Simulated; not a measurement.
# H on Al(111): molecular dynamics, part 3 of 3

The plan is to see how the atoms of the slab or sheet move when hot. The start is relaxed first. Runs: 140 steps of 1.5 fs under a Nosé-Hoover thermostat at 900 K; 210 steps of 0.75 fs under a Nosé-Hoover thermostat at 1350 K. The slab cell is 2×2, 4 layers thick, and the adsorbate is set down on it by hand.

DFT PBEsol, plane waves, PAW, scalar-relativistic, no spin polarisation.

## (11) Positions and forces

Positions (Å) and forces (eV/Å):

```xyz
17
Lattice="5.728 0.000 0.000 2.864 4.960 0.000 0.000 0.000 18.015" Properties=species:S:1:pos:R:3:forces:R:3 pbc="T T T" time_fs=26.2 T=828 dE=0.8811
Al    0.000    0.000    1.000    0.284   -0.091   -0.150
Al    2.864    0.000    1.000   -0.266   -0.181   -0.286
Al    1.432    2.480    1.000    0.018   -0.125    0.047
Al    4.296    2.480    1.000   -0.036    0.041    0.136
Al    1.511    0.545    3.479   -0.172   -0.145   -0.088
Al    4.277    0.627    3.105    0.060   -0.013    1.205
Al    2.785    3.176    3.483    0.391   -0.044   -0.010
Al    5.811    2.898    3.418   -0.531    0.439    0.067
Al   -0.345    1.140    5.876   -0.067    0.794   -0.402
Al    2.769    0.928    6.100    0.540    2.807   -0.393
Al    1.082    3.691    5.845    0.956   -0.830   -0.058
Al    4.128    4.127    5.961   -1.426   -2.608   -0.657
Al   -0.232   -0.457    8.300   -1.124    0.440    0.705
Al    2.379   -0.656    8.378    1.512    1.595    0.420
Al    1.022    2.045    8.040    0.707   -0.157    0.175
Al    4.008    2.260    8.075   -0.738   -1.737   -0.251
H    -0.155   -0.108    9.956   -0.108   -0.186   -0.460
17
Lattice="5.728 0.000 0.000 2.864 4.960 0.000 0.000 0.000 18.015" Properties=species:S:1:pos:R:3:forces:R:3 pbc="T T T" time_fs=52.5 T=1072 dE=0.4940
Al    0.000    0.000    1.000   -0.037    0.095    0.561
Al    2.864    0.000    1.000   -0.043   -0.091    0.299
Al    1.432    2.480    1.000    0.097   -0.093    0.150
Al    4.296    2.480    1.000   -0.026   -0.169    0.289
Al    1.499    0.604    3.597   -0.338   -0.599   -0.524
Al    4.142    0.524    3.437    0.492   -0.167   -0.204
Al    2.814    3.139    3.653   -0.048   -0.268   -1.928
Al    5.766    2.759    3.327   -0.619    0.801    0.019
Al   -0.157    1.143    5.919   -0.224    0.227   -0.444
Al    2.843    1.035    6.096   -1.046   -0.910   -2.002
Al    1.246    3.558    5.673   -0.391    0.406    0.769
Al    3.968    3.785    5.724    1.124    0.050    0.986
Al   -0.361   -0.174    8.352    0.571   -0.358   -1.086
Al    2.449   -0.467    8.341    0.145   -0.084   -0.306
Al    1.141    2.081    8.054   -0.198    0.273    0.298
Al    3.814    2.149    7.896    1.155    0.977    1.750
H    -1.151   -0.273    9.659   -0.613   -0.088    1.374
17
Lattice="5.728 0.000 0.000 2.864 4.960 0.000 0.000 0.000 18.015" Properties=species:S:1:pos:R:3:forces:R:3 pbc="T T T" time_fs=78.8 T=1129 dE=0.4314
Al    0.000    0.000    1.000   -0.033    0.040    0.546
Al    2.864    0.000    1.000    0.051    0.012    0.699
Al    1.432    2.480    1.000    0.079   -0.183    0.138
Al    4.296    2.480    1.000   -0.264   -0.208   -0.133
Al    1.414    0.532    3.579   -0.319   -0.306   -0.982
Al    4.107    0.382    3.723    0.472   -0.086   -1.502
Al    2.834    3.045    3.409   -0.329   -0.180   -0.902
Al    5.593    2.802    3.258    0.306    0.448    0.443
Al   -0.030    1.208    5.863   -0.297   -0.616    0.089
Al    2.741    1.050    5.758   -0.223   -0.315    1.051
Al    1.348    3.499    5.663   -0.363    0.654    0.692
Al    4.029    3.399    5.677    0.803    1.105    0.378
Al   -0.542    0.006    8.435    0.845   -0.775   -0.315
Al    2.583   -0.268    8.263   -1.456   -0.386   -1.220
Al    1.228    2.172    8.133   -0.599    0.043   -0.032
Al    3.830    2.186    8.022    0.656    0.817    0.159
H    -2.141   -0.441    9.496    0.670   -0.065    0.890
17
Lattice="5.728 0.000 0.000 2.864 4.960 0.000 0.000 0.000 18.015" Properties=species:S:1:pos:R:3:forces:R:3 pbc="T T T" time_fs=105.0 T=1061 dE=0.5945
Al    0.000    0.000    1.000   -0.178   -0.022   -0.069
Al    2.864    0.000    1.000    0.060   -0.084    0.319
Al    1.432    2.480    1.000   -0.892   -0.374   -1.035
Al    4.296    2.480    1.000    0.371   -0.281   -0.995
Al    1.250    0.391    3.348   -0.070    0.268   -0.008
Al    4.191    0.225    3.674    0.237    0.416   -1.128
Al    2.775    2.907    2.957    0.039    0.178    2.246
Al    5.477    2.949    3.285    0.605   -0.286    0.346
Al    0.025    1.132    5.815   -0.529   -0.674    0.163
Al    2.574    0.980    5.572    0.639    0.349    0.726
Al    1.365    3.590    5.825    0.277    0.268    0.311
Al    4.279    3.268    5.749   -0.533    0.936   -0.281
Al   -0.564    0.003    8.483    0.647   -0.499   -0.018
Al    2.534   -0.177    8.064   -0.433   -0.197   -0.143
Al    1.184    2.288    8.222   -0.129   -0.111   -0.015
Al    4.001    2.418    8.241   -0.338    0.098   -0.145
H    -1.535   -0.425    9.832    0.226    0.016   -0.276
17
Lattice="5.728 0.000 0.000 2.864 4.960 0.000 0.000 0.000 18.015" Properties=species:S:1:pos:R:3:forces:R:3 pbc="T T T" time_fs=131.2 T=785 dE=1.1158
Al    0.000    0.000    1.000   -0.571   -0.288   -1.488
Al    2.864    0.000    1.000   -0.023   -0.048   -0.003
Al    1.432    2.480    1.000   -0.903   -0.299   -1.116
Al    4.296    2.480    1.000    0.317   -0.199   -0.519
Al    1.099    0.315    3.129    1.363    0.719    1.626
Al    4.315    0.164    3.361   -0.889    0.727    0.300
Al    2.730    2.790    2.996    0.411   -0.209    2.209
Al    5.500    3.034    3.391    0.440   -0.645   -0.109
Al   -0.040    0.916    5.804   -0.082    0.674   -0.068
Al    2.544    0.999    5.548    0.838    0.833   -0.662
Al    1.439    3.742    6.054    0.061   -0.646   -0.423
Al    4.421    3.344    5.766   -0.820   -0.114   -0.062
Al   -0.395   -0.094    8.460   -0.499   -0.044    0.964
Al    2.397   -0.121    7.848    0.460    0.568    0.693
Al    1.101    2.379    8.309    0.192   -0.198    0.024
Al    4.102    2.659    8.425   -0.616   -1.255   -0.282
H    -0.912   -0.743   10.098    0.323    0.422   -1.085
17
Lattice="5.728 0.000 0.000 2.864 4.960 0.000 0.000 0.000 18.015" Properties=species:S:1:pos:R:3:forces:R:3 pbc="T T T" time_fs=157.5 T=1023 dE=0.7987
Al    0.000    0.000    1.000    0.156   -0.304   -0.939
Al    2.864    0.000    1.000   -0.452   -0.337   -0.512
Al    1.432    2.480    1.000   -0.082    0.060    0.263
Al    4.296    2.480    1.000    0.026    0.061    0.269
Al    1.212    0.383    3.239    0.262   -0.119    0.471
Al    4.278    0.262    3.106    0.038    0.277    1.310
Al    2.772    2.665    3.526    0.139    1.371   -1.353
Al    5.628    2.970    3.480    0.077   -0.400   -0.326
Al   -0.113    0.863    5.779    0.663    1.405   -0.087
Al    2.705    1.185    5.424    0.171   -0.721    1.291
Al    1.510    3.736    6.202   -0.527   -0.908   -0.636
Al    4.379    3.419    5.764   -0.310   -0.084    0.146
Al   -0.256   -0.113    8.436   -0.463    0.443    0.794
Al    2.347    0.044    7.767    0.612    0.060    0.404
Al    1.048    2.413    8.385    0.060   -0.209   -0.022
Al    4.074    2.638    8.540   -0.207   -0.749   -0.343
H     0.062   -0.574   10.097   -0.163    0.154   -0.730
```

Reading of run 2. Against a set 1350 K the second half averages 979 K with a spread of 108 K (in equilibrium 13 atoms would scatter by about 306 K, over a far longer run); 45 meV/atom has gone into potential energy, and a thermostat that acts over some 200 fs has not made it up in 158 fs. The conserved energy strays from its start by at most 0.07 meV/atom, under 0.1 % of the mean kinetic energy, so a step of 0.75 fs is short enough over this time. The atom that moves most swings out by 2.86 Å (the median distance to the nearest neighbour, bonds to H left out, is 2.68 Å), and none ends a neighbour distance from its start.

## (12) Outcome

The summary covers parts 1 to 3.

```
                                     quantity                                    value
                      relaxation of the start                  3 moves, 0.175 eV lower
                                run 1: length                      140 steps of 1.5 fs
      run 1: temperature, first and last step                            900 and 690 K
              run 1: temperature, second half            mean 617 K, from 472 to 766 K
         run 1: potential energy, second half  +66 meV/atom from this run's first step
run 1: largest change of the conserved energy                            0.55 meV/atom
 run 1: mean square displacement, second half                     H 0.737, Al 0.216 Å²
                                run 2: length                     210 steps of 0.75 fs
      run 2: temperature, first and last step                          1350 and 1023 K
              run 2: temperature, second half           mean 979 K, from 784 to 1174 K
         run 2: potential energy, second half  +45 meV/atom from this run's first step
run 2: largest change of the conserved energy                            0.07 meV/atom
 run 2: mean square displacement, second half                       H 3.7, Al 0.308 Å²
```

What this shows: Mean temperatures of the second halves: 617 K, 979 K. In the last run: the atom that moves most swings out by 2.86 Å (the median distance to the nearest neighbour, bonds to H left out, is 2.68 Å), and none ends a neighbour distance from its start. Averages from a run of 158 fs with 17 atoms are rough. The nuclei move classically, without zero-point motion, which matters most for hydrogen. The cell holds an odd number of electrons and spin is off, so an unpaired electron is smeared over both spins. Accuracy level and mesh were kept low to afford the steps.

Wall time of the runs with 17 atoms in the input: PBEsol relaxation, 48 s; PBEsol dynamics run (2 runs), 18 to 23 min each. They ran on one thread of Arm Neoverse V1. Launch command: `dft run input.yaml --threads 1 --pin off --max-ram 3072MiB --backend cpu --events-out ev --progress --plain --runs-dir out`. This isn't a like-for-like benchmark. The hosts were shared, so the times are rough. The program was a development build.
